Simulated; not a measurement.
# BaGe3 (AuCu3 type): a single-point run

The task is a single-point run on BaGe3 (AuCu3 type). The structure is shown as the input types it.

Computed with an electronic-structure code (DFT PBE, scalar-relativistic, plane waves, PAW, unless a step's input says otherwise).

1 further run of the same task is left out (it didn't finish).

### Step 1. Starting point

The structure is cubic, space group Pm-3m (No. 221). The conventional cell has a = 4.635 Å, b = 4.635 Å, c = 4.635 Å, α = 90.00°, β = 90.00°, γ = 90.00°. Ba (site symmetry m-3m) has 12 Ge at 3.28 Å as nearest neighbours. Ge (site symmetry 4/mmm) is surrounded by 4 Ba at 3.28 Å and 8 Ge at 3.28 Å.

As a file:

```xyz
4
Lattice="4.6345 0.0000 0.0000 0.0000 4.6345 0.0000 0.0000 0.0000 4.6345" Properties=species:S:1:pos:R:3 pbc="T T T"
Ba    0.0000    0.0000    0.0000
Ge    0.0000    2.3173    2.3173
Ge    2.3173    2.3173    0.0000
Ge    2.3173    0.0000    2.3173
```

### Step 2. Input and run

Input file input.yaml:

```yaml
crystal:
  lattice:
    - [4.634536836, 0.0, 0.0]
    - [0.0, 4.634536836, 0.0]
    - [0.0, 0.0, 4.634536836]
  atoms:
    - { symbol: Ba, position: [0.0, 0.0, 0.0] }
    - { symbol: Ge, position: [0.0, 0.5, 0.5] }
    - { symbol: Ge, position: [0.5, 0.5, 0.0] }
    - { symbol: Ge, position: [0.5, 0.0, 0.5] }
basis:
  ecutwfc: 420
  ecutrho_ratio: 4
kpoints:
  mp_grid: { grid: [8, 8, 8] }
hamiltonian:
  xc: pbe
scf:
  max_iter: 80
output:
  forces: true
  stress: true
```

Run with:

```bash
$ dft run input.yaml --threads 2 --pin off --max-ram 2662MiB --backend cpu --events-out ev --progress --plain --runs-dir out
```

What it wrote:

```text
Error: YAML parse error: `scf.occupations.method` is required: fixed only where the cell keeps a band gap throughout the run, explicit beside scf.occupations.values (under evaluate: without them), else a smearing such as fermi_dirac (scf.occupations.width is optional; its entry in the input reference gives the default)
```

Wall time 0.03 s (2 threads of Arm Neoverse V2, shared host); peak memory 0.021 GiB.

### Step 3. Diagnosis

The run ended at the input check. Its message: «`scf.occupations.method` is required: fixed only where the cell keeps a band gap throughout the run, explicit beside scf.occupations.values (under evaluate: without them) ...»

In the input, scf.occupations.method is missing; scf.occupations.width is missing. A required setting is missing, and the program won't guess it.

Fix: set scf.occupations.method to gaussian and scf.occupations.width to 0.05.

### Step 4. Again, with the input mended

Other changes include scf.max_iter, output requests.

input.yaml, as its differences from that of step 2:

```diff
@@ -18,3 +18,3 @@
 scf:
-  max_iter: 80
+  occupations: { method: gaussian, width: 0.05 }
 output:
@@ -22 +22,2 @@
   stress: true
+  eigenvalues: true
```

Run with:

```bash
$ dft run input.yaml --threads 2 --pin off --max-ram 2662MiB --backend cpu --events-out ev --progress --plain --runs-dir out
```

The main lines of its log:

```text
[...]
Basis set: ecut = 420 eV, 1935 PW (Γ), exchange–correlation on 64×64×64 points (8 copies of the dense FFT grid, shifted against one another)
[...]
k-points: 35 of 512
[...]
SCF iter   1: F=—  HF=-18834.749008 eV  |F-HF|=—  |Δ(HF+E_count)|=         —  Δρ=8.99e-4  dr2=6.67e-4  ethr=1.77e-3  ⟨swp⟩=8.4  Hψ=4958  notcnv=0
preconditioner: auto → Resta (q_TF=auto, 2.448 Å⁻¹)  ε∞=2.7  [insulator: Δε(μ)=0.074 eV  Ē_g=20.397 eV  σ=0.050 eV  W_gap=0.59  n_scr=26 (ndim 8)  ℏωp=26.8 eV  f_vac=0.000  D(μ)=0.91/eV (n_scr^D=0)  ε∞_Penn≈2.7]
SCF iter   2: F=—  HF=-18834.748600 eV  |F-HF|=—  |Δ(HF+E_count)|=   4.07e-4  Δρ=4.70e-4  dr2=2.80e-4  ethr=1.28e-6  ⟨swp⟩=2.3  Hψ=2356  notcnv=0  defer=2
[...]
SCF iter   5: F=—  HF=-18834.748847 eV  |F-HF|=—  |Δ(HF+E_count)|=   1.30e-4  Δρ=2.12e-5  dr2=3.58e-7  ethr=1.82e-8  ⟨swp⟩=2.0  Hψ=1939  notcnv=0
SCF iter   6: F=-18834.748848 eV  HF=-18834.748848 eV  |F-HF|=3.98e-8  |Δ(HF+E_count)|=   2.51e-7  Δρ=4.76e-6  dr2=2.99e-8  ethr=1.92e-10  ⟨swp⟩=6.9  Hψ=4947  notcnv=0
[...]
SCF converged after 6 iterations
Free energy (F): -18834.748848 eV
[...]
E sigma→0 (E₀):  -18834.748277 eV
[...]
Fermi energy:    9.519120 eV
[...]
  P = ⅓ Tr σ = 0.0004 GPa (0.004 kbar)
[...]
```

It took 2.4 s on 2 threads of Arm Neoverse V2, shared host; peak memory 0.4 GiB.

### Step 5. Results

| quantity | value |
| --- | --- |
| first try | refused |
| cause | required setting missing |
| second try | converged, 6 SCF cycles |
| energy (zero set by the potentials) | -18834.7488 eV |
| pressure | 0.00 GPa |
| gap on the mesh | none (metal on this mesh) |
| largest force | 0.000 eV/Å |

In words: The mended input goes through in 6 SCF cycles.
